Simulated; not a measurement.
# SrVO3 (Pm-3m): magnetic orders compared

One table from this session's results is given with a row withheld; the runs are named, their logs left out.

Computed with an electronic-structure code (DFT r²SCAN, scalar-relativistic, plane waves, PAW, unless a step's input says otherwise).

## The system as given

Symmetry: Pm-3m, No. 221, cubic system. The conventional cell has a = 3.840 Å, b = 3.840 Å, c = 3.840 Å, α = 90.00°, β = 90.00°, γ = 90.00°. Sr (site symmetry m-3m) is surrounded by 12 O at 2.72 Å. V (site symmetry m-3m) has 6 O at 1.92 Å as nearest neighbours. Around O (site symmetry 4/mmm) lie 2 V at 1.92 Å and 4 Sr at 2.72 Å.

Coordinates:

```cif
data_structure
_symmetry_space_group_name_H-M 'P 1'
_symmetry_Int_Tables_number 1
_cell_length_a 3.8404
_cell_length_b 3.8404
_cell_length_c 3.8404
_cell_angle_alpha 90.000
_cell_angle_beta 90.000
_cell_angle_gamma 90.000
_cell_volume 56.64
loop_
_atom_site_label
_atom_site_type_symbol
_atom_site_fract_x
_atom_site_fract_y
_atom_site_fract_z
_atom_site_occupancy
Sr1 Sr 0.50000 0.50000 0.50000 1
V1 V 0.00000 0.00000 0.00000 1
O1 O 0.50000 0.00000 0.00000 1
O2 O 0.00000 0.50000 0.00000 1
O3 O 0.00000 0.00000 0.50000 1
```

This cell comes from an earlier session at r²SCAN: 11.328 Å³/atom at 0.00 GPa, on a 8×8×8 mesh.

Set-up of the first run:

The input, input.yaml:

```yaml
crystal:
  lattice:
    - [0.0, 3.8403753249, 3.8403753249]
    - [3.8403753249, 0.0, 3.8403753249]
    - [3.8403753249, 3.8403753249, 0.0]
  atoms:
    - { symbol: Sr, position: [0.25, 0.25, 0.25] }
    - { symbol: V, position: [0.0, 0.0, 0.0], spin: 1.0 }
    - { symbol: O, position: [-0.25, 0.25, 0.25] }
    - { symbol: O, position: [0.25, -0.25, 0.25] }
    - { symbol: O, position: [0.25, 0.25, -0.25] }
    - { symbol: Sr, position: [0.75, 0.75, 0.75] }
    - { symbol: V, position: [0.5, 0.5, 0.5], spin: 1.0 }
    - { symbol: O, position: [0.25, 0.75, 0.75] }
    - { symbol: O, position: [0.75, 0.25, 0.75] }
    - { symbol: O, position: [0.75, 0.75, 0.25] }
basis:
  ecutwfc: 500
  ecutrho_ratio: 4
kpoints:
  mp_grid: { grid: [6, 6, 6] }
hamiltonian:
  xc: r2scan
scf:
  occupations: { method: gaussian, width: 0.05 }
  lower_state_search: "off"
output:
  forces: true
  stress: true
  eigenvalues: true
  populations: true
magnetization:
  spin_polarized: true
```

The run is started by

```console
> dft run input.yaml --threads 4 --pin off --max-ram 10240MiB --backend cpu --events-out ev --progress --plain --runs-dir out
```

Among the steps run: Ferromagnetic, larger cell; Antiferromagnetic, propagation vector (1/2, 1/2, 1/2); Antiferromagnetic, propagation vector (0, 1/2, 1/2); Antiferromagnetic, propagation vector (0, 0, 1/2); No spin polarisation.

One of the session's tables, all rows but one given; the rest of the session is left out.

```
                                                order  above the lowest (meV/atom)  largest moment (μB)  pressure (GPa)
                                        ferromagnetic                          0.0                 0.82             0.0
antiferromagnetic, propagation vector (1/2, 1/2, 1/2)                         11.8                 0.23            -1.8
  antiferromagnetic, propagation vector (0, 1/2, 1/2)                            ?                    ?               ?
    antiferromagnetic, propagation vector (0, 0, 1/2)                          2.0                 0.66            -0.7
                                 no spin polarisation                         13.8                 0.00            -1.9
```

Estimate the missing values for antiferromagnetic, propagation vector (0, 1/2, 1/2).

**Answer.** above the lowest (meV/atom): 8.5; largest moment (μB): 0.46; pressure (GPa): -1.3. In the column «above the lowest (meV/atom)» it lies between antiferromagnetic, propagation vector (0, 0, 1/2) (2.0) and antiferromagnetic, propagation vector (1/2, 1/2, 1/2) (11.8).

The first row is the run of the earlier session that started with parallel moments (-1637.0666 eV/atom). A larger cell is measured against the parallel state in that same cell where that was run, so that mesh errors cancel.

Limits of these values: Only these orders were tried, at zero temperature; the one found in experiment may not be among them. Warnings in the runs' records: stability check not made.

Cost: 8 of the runs behind this (r2SCAN single point; inputs of 5 to 10 atoms) took 1 to 13 s of wall time each (median 6.9 s), on 4 threads of AMD EPYC 9R45 (Zen 5). The hosts were shared with other jobs. The program was a development build.
